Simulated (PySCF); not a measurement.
# C12H12CrN2O4 (quintet): open-shell or spin-flip excitations

Wanted: open-shell or spin-flip excitations for C12H12CrN2O4 (quintet) (`CC1=[O]->[Cr]2([O]C(C)=C1C#N)[O]C(C)=C(C#N)C(C)=[O]->2`).

Computed with PySCF 2.14.0 and routines of our own; the level stands in each step. Atoms count from 0.

### 1 The system as given

31 atoms, charge 0, multiplicity 5; geometry from: GFN2-xTB.

### 2 Open-shell or spin-flip excitations: unrestricted TDA B3LYP/def2-SVP Cr:def2-TZVP

The job: settings as JSON, then the geometry in Å.

```
{"job": {"kind": "uabs", "xc": "B3LYP", "basis": {"default": "def2-SVP", "Cr": "def2-TZVP"}, "nstates": 15, "tda": true, "pol": false}, "charge": 0, "multiplicity": 5}
Cr    -0.000920     0.000880    -0.001870
O      1.935210    -0.002270     0.025600
C      2.767760     0.942880     0.031610
C      4.235020     0.603330     0.060340
C      2.392940     2.309580     0.011170
C      3.404630     3.286350     0.017000
N      4.231270     4.084350     0.021370
C      1.040410     2.732760    -0.014970
C      0.753550     4.211220    -0.039250
O      0.066580     1.933810    -0.019410
H      4.722760     0.975510    -0.839160
H      4.717010     1.077230     0.913330
H      4.355270    -0.475220     0.120160
H      1.211210     4.669150    -0.914410
H     -0.321330     4.370750    -0.061090
H      1.178510     4.691380     0.840480
O     -1.936370     0.002670     0.013980
C     -2.768630    -0.942840     0.012290
C     -4.236260    -0.604460     0.036370
C     -2.393160    -2.309350    -0.009830
C     -3.404250    -3.286770    -0.011590
N     -4.229530    -4.086230    -0.013240
C     -1.040360    -2.731950    -0.030060
C     -0.752190    -4.210050    -0.056970
O     -0.066950    -1.932540    -0.027520
H     -4.729990    -1.009760    -0.844920
H     -4.711080    -1.048060     0.909580
H     -4.358090     0.475170     0.060770
H     -1.206910    -4.666690    -0.934310
H      0.322920    -4.368360    -0.076060
H     -1.179030    -4.692460     0.820610
```

With the program's defaults for keys left out, this is: unrestricted TDA B3LYP/def2-SVP Cr:def2-TZVP, vertical, gas phase, core orbitals frozen in the response.

The run is started by

```
$ OMP_NUM_THREADS=4 python excited_run.py task.json out
```

This one command runs all jobs of the session in turn.

Standard output:

```text
coarse grid: 130240 points
cycle   1  E = -1916.2313093398  dE =  5.241e+00  |g| = 2.524e+00  |ddm| = 4.880e+00
cycle   2  E = -1883.1126650217  dE =  3.312e+01  |g| = 8.219e+00  |ddm| = 2.843e+01
cycle   3  E = -1913.0045858886  dE = -2.989e+01  |g| = 2.969e+00  |ddm| = 2.750e+01
cycle   4  E = -1911.2172734329  dE =  1.787e+00  |g| = 4.938e+00  |ddm| = 5.784e+00
cycle   5  E = -1911.3870121840  dE = -1.697e-01  |g| = 4.880e+00  |ddm| = 5.573e-02
cycle   6  E = -1911.1884680781  dE =  1.985e-01  |g| = 4.946e+00  |ddm| = 7.311e-02
cycle   7  E = -1913.1975565296  dE = -2.009e+00  |g| = 4.222e+00  |ddm| = 1.107e+00
cycle   8  E = -1913.9146984267  dE = -7.171e-01  |g| = 4.027e+00  |ddm| = 1.199e+00
cycle   9  E = -1915.3836070819  dE = -1.469e+00  |g| = 3.259e+00  |ddm| = 5.332e-01
cycle  10  E = -1913.2100757549  dE =  2.174e+00  |g| = 4.179e+00  |ddm| = 1.512e+00
[... 4 cycles left out ...]
cycle  15  E = -1918.1129178648  dE = -1.481e+00  |g| = 1.183e+00  |ddm| = 1.178e+00
cycle  16  E = -1918.6790500401  dE = -5.661e-01  |g| = 6.826e-01  |ddm| = 1.462e+00
cycle  17  E = -1918.8440573488  dE = -1.650e-01  |g| = 3.464e-01  |ddm| = 7.366e-01
cycle  18  E = -1918.8932683535  dE = -4.921e-02  |g| = 1.160e-01  |ddm| = 3.599e-01
cycle  19  E = -1918.8988971413  dE = -5.629e-03  |g| = 5.632e-02  |ddm| = 1.579e-01
cycle  20  E = -1918.9001225522  dE = -1.225e-03  |g| = 2.418e-02  |ddm| = 7.578e-02
cycle  21  E = -1918.9003593634  dE = -2.368e-04  |g| = 1.228e-02  |ddm| = 3.101e-02
cycle  22  E = -1918.9004285997  dE = -6.924e-05  |g| = 4.966e-03  |ddm| = 1.229e-02
cycle  23  E = -1918.9004461130  dE = -1.751e-05  |g| = 2.295e-03  |ddm| = 7.759e-03
cycle  24  E = -1918.9004519629  dE = -5.850e-06  |g| = 8.767e-04  |ddm| = 4.549e-03
final grid: 279032 points
cycle  25  E = -1918.9003787513  dE = -8.382e-07  |g| = 1.310e-03  |ddm| = 4.547e-03
cycle  26  E = -1918.9003767157  dE =  2.036e-06  |g| = 2.734e-03  |ddm| = 3.664e-03
cycle  27  E = -1918.9003798028  dE = -3.087e-06  |g| = 3.755e-04  |ddm| = 2.473e-03
cycle  28  E = -1918.9003798993  dE = -9.646e-08  |g| = 2.264e-04  |ddm| = 4.993e-04
cycle  29  E = -1918.9003799847  dE = -8.541e-08  |g| = 2.022e-04  |ddm| = 6.486e-04
cycle  30  E = -1918.9003800162  dE = -3.154e-08  |g| = 2.123e-05  |ddm| = 3.984e-04
cycle  31  E = -1918.9003800165  dE = -2.779e-10  |g| = 1.322e-05  |ddm| = 3.791e-05
converged SCF energy = -1918.9003800165

<S^2> of the reference = 6.0110 (exact 6.0000)

Excitations
state   eV       nm        f      <S^2>   main configurations
  1   2.6920    460.6   0.00000   6.012   H-1a->L+3a 0.65, H-3a->L+3a 0.30  MC
  2   2.9376    422.1   0.00000   6.026   Ha->L+3a 0.74, H-5a->L+3a 0.17  MC
  3   3.0391    408.0   0.00024   6.901   Ha->La 0.66, H-1b->Lb 0.13  LC
  4   3.0393    407.9   0.00003   6.802   Ha->L+1a 0.63, Hb->Lb 0.11  LC
  5   3.3419    371.0   0.00000   6.302   H-3a->L+3a 0.53, H-1a->L+3a 0.24, Hb->Lb 0.14  MC
  6   3.3539    369.7   0.00000   6.007   H-2a->L+3a 0.97  MC
  7   3.3587    369.1   0.00000   6.099   H-1a->La 0.98  MLCT
  8   3.3688    368.0   0.00002   6.080   H-1a->L+1a 0.93  MLCT
  9   3.6154    342.9   0.00001   6.487   Hb->Lb 0.34, Ha->L+1a 0.25, H-4a->La 0.11, H-3a->L+3a 0.10  MLCT
 10   3.6193    342.6   0.02281   6.834   H-1b->Lb 0.47, Ha->La 0.23, H-5a->La 0.11, H-4a->L+1a 0.11  LC
 11   3.7918    327.0   0.00002   6.043   H-3a->L+1a 0.99  MLCT
 12   3.8517    321.9   0.12286   6.068   H-2a->La 0.98  MLCT
 13   3.8724    320.2   0.00000   6.043   H-3a->La 0.98  MLCT
 14   4.0284    307.8   0.00000   6.066   H-2a->L+1a 0.91  MLCT
 15   4.1542    298.5   0.00041   7.096   H-2b->Lb 0.80, H-3b->L+1b 0.12  LC
```

Wall time 3.8 min (4 threads of Intel Xeon 6975P-C, shared host); peak memory 2.7 GiB.

From this job:

```tsv
quantity	value
⟨S²⟩	6.011
```

Löwdin spin populations:

Cr0 3.87; O1 -0.01; C2 0.04; C3 0.00; C4 0.01; C5 0.00; N6 0.00; C7 0.04; C8 0.00; O9 -0.01; H10 0.00; H11 0.00; H12 0.00; H13 0.00; H14 0.00; H15 0.00; O16 -0.01; C17 0.04; C18 0.00; C19 0.01; C20 0.00; N21 0.00; C22 0.04; C23 0.00; O24 -0.01; H25 0.00; H26 0.00; H27 0.00; H28 0.00; H29 0.00; H30 0.00

Orbitals, density, ELF and potential are computed afterwards from the orbital file.

ELF in a plane through or near 23 of the atoms.

Ten even steps from ' ' (0.00) to '@' (1.00):
```
                                                        
                                                        
                ::**==            ==**::                
                %%@@@@..        ..@@@@##                
              ::%%@@@@..          @@@@%%::              
            --**--%%--..--    --..--%%--**--            
            ::**::%%..##%%::..%%##..%%::**::            
      ....    ..##==++==%%--::%%======##..    ....      
    ++%%####**::**++==%%%%....%%##====**--**####%%++    
    %%@@--%%..%%::##::::..****..::::**::%%..%%--@@%%    
    %%@@--%%::%%..**::::..##**..::::**::%%..%%--@@%%    
    ++%%####**--##====##%%  ..%%##==++**::**####%%++    
      ....    ..##==++++%%----%%==++--%%..    ....      
            ::**--##..##%%....%%##..%%..**::            
            --**::%%--..--    --  --%%..**--            
              ::%%@@@@..        ..@@@@%%::              
                ##@@@@..        ::@@@@%%                
                ::**==            ==**::                
                                                        
                                                        
```
The map spans 17.0 Å across and 11.9 Å up, centred on the molecule. Atoms in the plane (x, y in Å): Cr0 (0.0, 0.0), O1 (-1.4, -1.3), C2 (-2.6, -1.2), C3 (-3.5, -2.5), C4 (-3.3, 0.0), C5 (-4.7, 0.0), N6 (-5.9, 0.0), C7 (-2.6, 1.2), C8 (-3.5, 2.5), O9 (-1.4, 1.3), H12 (-2.8, -3.4), H14 (-2.8, 3.4), O16 (1.4, 1.3), C17 (2.6, 1.2), C18 (3.5, 2.5), C19 (3.3, 0.0), C20 (4.7, 0.0), N21 (5.9, 0.0), C22 (2.6, -1.2), C23 (3.5, -2.5), O24 (1.4, -1.3), H27 (2.8, 3.4), H29 (2.8, -3.4).

log10 of the density (e/Å³) in the same plane.

Values, 10 rows by 14 columns:
```
-4.0 -4.0 -4.0 -4.0 -4.0 -4.0 -4.0 -4.0 -4.0 -4.0 -4.0 -4.0 -4.0 -4.0
-4.0 -4.0 -4.0 -3.2 -2.2 -2.3 -3.8 -4.0 -3.1 -2.0 -2.7 -3.8 -4.0 -4.0
-4.0 -4.0 -3.5 -1.6 -0.3 -0.6 -2.8 -3.3 -1.9  0.1 -0.9 -2.4 -4.0 -4.0
-4.0 -3.9 -2.6 -1.0  0.5 -0.5 -0.4 -1.2 -0.2  0.1 -0.1 -1.9 -3.2 -4.0
-4.0 -1.6 -0.4 -0.4  0.0  0.2  0.2 -0.3  0.5  0.3 -0.6 -0.4 -0.8 -3.0
-4.0 -1.1  0.6  0.7  0.6 -0.5 -0.4  0.9 -0.6  0.2  0.2  0.4 -0.1 -2.6
-4.0 -2.7 -1.7 -1.3  0.0  0.2  0.4 -0.7  0.9  0.3 -0.8 -1.5 -2.0 -4.0
-4.0 -4.0 -3.1 -0.9  1.1 -0.7 -1.5 -2.1 -1.3  0.1 -0.1 -1.9 -4.0 -4.0
-4.0 -4.0 -4.0 -2.4 -1.2 -1.3 -3.3 -3.9 -2.4 -0.9 -1.8 -3.0 -4.0 -4.0
-4.0 -4.0 -4.0 -4.0 -3.5 -3.6 -4.0 -4.0 -4.0 -3.4 -3.9 -4.0 -4.0 -4.0
```
The map spans 17.0 Å across and 11.9 Å up, centred on the molecule. Atoms in the plane (x, y in Å): Cr0 (0.0, 0.0), O1 (-1.4, -1.3), C2 (-2.6, -1.2), C3 (-3.5, -2.5), C4 (-3.3, 0.0), C5 (-4.7, 0.0), N6 (-5.9, 0.0), C7 (-2.6, 1.2), C8 (-3.5, 2.5), O9 (-1.4, 1.3), H12 (-2.8, -3.4), H14 (-2.8, 3.4), O16 (1.4, 1.3), C17 (2.6, 1.2), C18 (3.5, 2.5), C19 (3.3, 0.0), C20 (4.7, 0.0), N21 (5.9, 0.0), C22 (2.6, -1.2), C23 (3.5, -2.5), O24 (1.4, -1.3), H27 (2.8, 3.4), H29 (2.8, -3.4).

On the surface of density 0.002 e/bohr³ the electrostatic potential runs from -1.80 V near N6 to 1.40 V near Cr0.

The spin density lies nearest to Cr0 89 %.

### 3 Open-shell or spin-flip excitations: unrestricted TDDFT B97-2/def2-SVP Cr:def2-TZVP

The job, as its differences from that of step 2:

```diff
@@ -1,2 +1,2 @@
-{"job": {"kind": "uabs", "xc": "B3LYP", "basis": {"default": "def2-SVP", "Cr": "def2-TZVP"}, "nstates": 15, "tda": true, "pol": false}, "charge": 0, "multiplicity": 5}
+{"job": {"kind": "uabs", "xc": "B97-2", "basis": {"default": "def2-SVP", "Cr": "def2-TZVP"}, "nstates": 25, "tda": false, "scf": {"conv": 0.001, "max_cycle": 97}}, "charge": 0, "multiplicity": 5}
 Cr    -0.000920     0.000880    -0.001870
```

Method: unrestricted TDDFT B97-2/def2-SVP Cr:def2-TZVP, vertical, gas phase, core orbitals frozen in the response.

Standard output:

```text
final grid: 279032 points
cycle   1  E = -1915.8065580918  dE =  5.494e+00  |g| = 2.660e+00  |ddm| = 4.828e+00
cycle   2  E = -1879.8884779270  dE =  3.592e+01  |g| = 8.812e+00  |ddm| = 2.340e+01
cycle   3  E = -1912.1666878267  dE = -3.228e+01  |g| = 3.111e+00  |ddm| = 2.267e+01
cycle   4  E = -1911.0178522851  dE =  1.149e+00  |g| = 4.902e+00  |ddm| = 4.339e+00
cycle   5  E = -1910.9005125453  dE =  1.173e-01  |g| = 4.944e+00  |ddm| = 4.254e-02
cycle   6  E = -1911.1198363614  dE = -2.193e-01  |g| = 4.865e+00  |ddm| = 5.945e-02
cycle   7  E = -1914.6616747039  dE = -3.542e+00  |g| = 3.538e+00  |ddm| = 1.320e+00
cycle   8  E = -1914.6600595441  dE =  1.615e-03  |g| = 3.539e+00  |ddm| = 3.813e-03
cycle   9  E = -1916.1170006115  dE = -1.457e+00  |g| = 2.756e+00  |ddm| = 5.632e-01
cycle  10  E = -1915.9287523628  dE =  1.882e-01  |g| = 2.772e+00  |ddm| = 5.083e-01
cycle  11  E = -1916.3858979436  dE = -4.571e-01  |g| = 2.510e+00  |ddm| = 3.741e-01
cycle  12  E = -1912.2671685947  dE =  4.119e+00  |g| = 2.936e+00  |ddm| = 3.728e+00
cycle  13  E = -1916.1238898551  dE = -3.857e+00  |g| = 2.595e+00  |ddm| = 3.818e+00
cycle  14  E = -1916.2646298691  dE = -1.407e-01  |g| = 2.563e+00  |ddm| = 2.989e-01
cycle  15  E = -1916.4437923941  dE = -1.792e-01  |g| = 2.457e+00  |ddm| = 1.105e-01
cycle  16  E = -1916.2350161395  dE =  2.088e-01  |g| = 2.595e+00  |ddm| = 2.751e-01
cycle  17  E = -1915.4667949470  dE =  7.682e-01  |g| = 3.041e+00  |ddm| = 5.121e-01
cycle  18  E = -1915.5441491998  dE = -7.735e-02  |g| = 2.993e+00  |ddm| = 1.168e-01
cycle  19  E = -1916.2737328886  dE = -7.296e-01  |g| = 2.531e+00  |ddm| = 4.971e-01
cycle  20  E = -1916.4859717349  dE = -2.122e-01  |g| = 2.403e+00  |ddm| = 6.145e-01
cycle  21  E = -1909.7844331057  dE =  6.702e+00  |g| = 3.479e+00  |ddm| = 4.860e+00
cycle  22  E = -1917.4645484058  dE = -7.680e+00  |g| = 1.460e+00  |ddm| = 4.911e+00
cycle  23  E = -1918.5673704790  dE = -1.103e+00  |g| = 6.026e-01  |ddm| = 1.660e+00
cycle  24  E = -1918.6870694158  dE = -1.197e-01  |g| = 3.324e-01  |ddm| = 9.173e-01
cycle  25  E = -1918.7158063238  dE = -2.874e-02  |g| = 2.117e-01  |ddm| = 4.428e-01
cycle  26  E = -1918.7290070222  dE = -1.320e-02  |g| = 1.144e-01  |ddm| = 2.382e-01
cycle  27  E = -1918.7335486653  dE = -4.542e-03  |g| = 4.936e-02  |ddm| = 8.741e-02
cycle  28  E = -1918.7342912430  dE = -7.426e-04  |g| = 2.795e-02  |ddm| = 3.940e-02
converged SCF energy = -1918.7342912430

Static polarisability (au): isotropic 180.838, principal 94.116 176.751 271.646

<S^2> of the reference = 6.0138 (exact 6.0000)

Excitations
state   eV       nm        f      <S^2>   main configurations
  1   2.5220    491.6   0.00000   6.014   H-1a->L+2a 0.73, H-3a->L+2a 0.21  MC
  2   2.7747    446.8   0.00000   6.025   Ha->L+2a 0.74, H-5a->L+2a 0.21  MC
  3   3.0623    404.9   0.00000   6.445   H-3a->L+2a 0.38, Ha->L+1a 0.36, H-1a->L+2a 0.10  MC
  4   3.1042    399.4   0.00022   7.101   Ha->La 0.65, H-1b->Lb 0.14  LC
  5   3.1660    391.6   0.00001   6.719   H-3a->L+2a 0.35, Ha->L+1a 0.24, Hb->Lb 0.14, H-1a->L+2a 0.11  LC
  6   3.1687    391.3   0.00000   6.008   H-2a->L+2a 0.96  MC
  7   3.4533    359.0   0.00001   6.105   H-1a->L+1a 0.70, H-1a->La 0.28  MLCT
  8   3.4896    355.3   0.00000   6.118   H-1a->La 0.70, H-1a->L+1a 0.28  MLCT
  9   3.6515    339.5   0.00154   6.501   Ha->L+1a 0.29, Hb->Lb 0.25, H-1b->Lb 0.16  LC
 10   3.6976    335.3   0.02345   6.685   H-1b->Lb 0.28, Ha->La 0.26, Hb->Lb 0.16, H-5a->La 0.08  LC
 11   3.9594    313.1   0.00008   6.042   H-3a->L+1a 0.92  MLCT
 12   4.0034    309.7   0.10279   6.090   H-2a->La 0.98  MLCT
 13   4.0544    305.8   0.00008   6.043   H-3a->La 0.91  MLCT
 14   4.1273    300.4   0.00145   6.089   H-2a->L+1a 0.94  MLCT
 15   4.2026    295.0   0.00038   7.123   H-2b->Lb 0.78, H-3b->L+2b 0.12  LC
 16   4.3462    285.3   0.00128   6.887   Hb->L+1b 0.36, Hb->Lb 0.22, H-4a->La 0.13  LMCT
 17   4.3571    284.6   0.00009   7.350   H-3b->Lb 0.30, H-2b->L+2b 0.18, Hb->Lb 0.11, H-4a->La 0.09  LC
 18   4.3622    284.2   0.00009   6.717   Hb->L+1b 0.51, H-3b->Lb 0.11  LMCT
 19   4.4376    279.4   0.02148   6.603   H-1b->Lb 0.35, Hb->L+2b 0.23, H-4a->L+1a 0.16, H-1b->L+2b 0.10  LLCT
 20   4.4826    276.6   0.00197   6.288   H-1b->L+1b 0.87  LMCT
 21   4.6685    265.6   0.03391   7.461   Ha->L+3a 0.48, H-1b->L+3b 0.14, Hb->L+4b 0.13, H-4a->L+4a 0.11  LC
 22   4.7117    263.1   0.00003   6.351   H-6a->La 0.56, H-3b->Lb 0.15, H-7a->L+1a 0.15  LC
 23   4.7297    262.1   0.00082   6.629   H-6a->L+1a 0.55, H-7a->La 0.25  LC
 24   4.7536    260.8   0.00008   7.696   Ha->L+4a 0.27, Hb->L+3b 0.18, H-4a->L+3a 0.18, H-1b->L+4b 0.14  LC
 25   4.8205    257.2   0.00014   6.093   H-4a->La 0.46, H-1b->L+2b 0.44  LLCT
```

It took 6.9 min on 4 threads of Intel Xeon 6975P-C, shared host; peak memory 2.7 GiB.

It converged, yet the result is unsound: the SCF threshold of 0.001 Eh is far too loose.

### 4 What came out

| quantity | value |
| --- | --- |
| lowest and brightest state of nearly pure spin, of 15 (step 2, unrestricted TDA B3LYP/def2-SVP Cr:def2-TZVP) | 2.69 eV; 3.85 eV, f = 0.123 |
| surface potential, least and greatest | -1.80 V and 1.40 V |
| runs | 0 failed, 1 ended on unsound input |

What this shows: States whose ⟨S²⟩ lies well above the reference's are mixtures of spin states, an artefact of the unrestricted response, and are left out of the summary. The geometry comes from tight binding, which is rough for metal atoms, and these values hang on it.
